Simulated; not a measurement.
**CaI: energy and stress against strain**

Computed with an electronic-structure code (DFT PBEsol, scalar-relativistic, plane waves, PAW, unless a step's input says otherwise).

## Step 1: The starting structure

Symmetry: P-6m2, No. 187, hexagonal system. Conventional cell: a = 4.147 Å, b = 4.147 Å, c = 4.576 Å, α = 90.00°, β = 90.00°, γ = 120.00°. Around Ca (site symmetry -6m2) lie 6 I at 3.31 Å. Around I (site symmetry -6m2) lie 6 Ca at 3.31 Å.

As a file:

```xyz
2
Lattice="4.1468 0.0000 0.0000 -2.0734 3.5913 0.0000 0.0000 0.0000 4.5762" Properties=species:S:1:pos:R:3 pbc="T T T"
Ca    0.0000    0.0000    2.2881
I     2.0734    1.1971    0.0000
```

The structure comes from the Materials Project (structure only). Such an entry need not be the stable form.

## Step 2: Quick check of gap, pressure and forces

Contents of input.yaml:

```yaml
crystal:
  lattice:
    - [4.1468204634, 0.0, 0.0]
    - [-2.0734102317, 3.5912518662, 0.0]
    - [0.0, 0.0, 4.576229]
  atoms:
    - { symbol: Ca, position: [0.0, 0.0, 0.5] }
    - { symbol: I, position: [0.66666667, 0.33333333, 0.0] }
basis:
  ecutwfc: 420
kpoints:
  mp_grid: { grid: [6, 6, 4] }
hamiltonian:
  xc: pbesol
scf:
  occupations: { method: gaussian, width: 0.1 }
output:
  forces: true
  stress: true
  eigenvalues: true
```

On the command line:

```console
$ dft run input.yaml --threads 1 --pin off --max-ram 1228MiB --backend cpu --events-out ev --progress --plain --runs-dir out
```

What time and memory should one allow on 1 thread of an Arm CPU, shared host?

About 2.6 s, with a peak of 0.31 GiB.
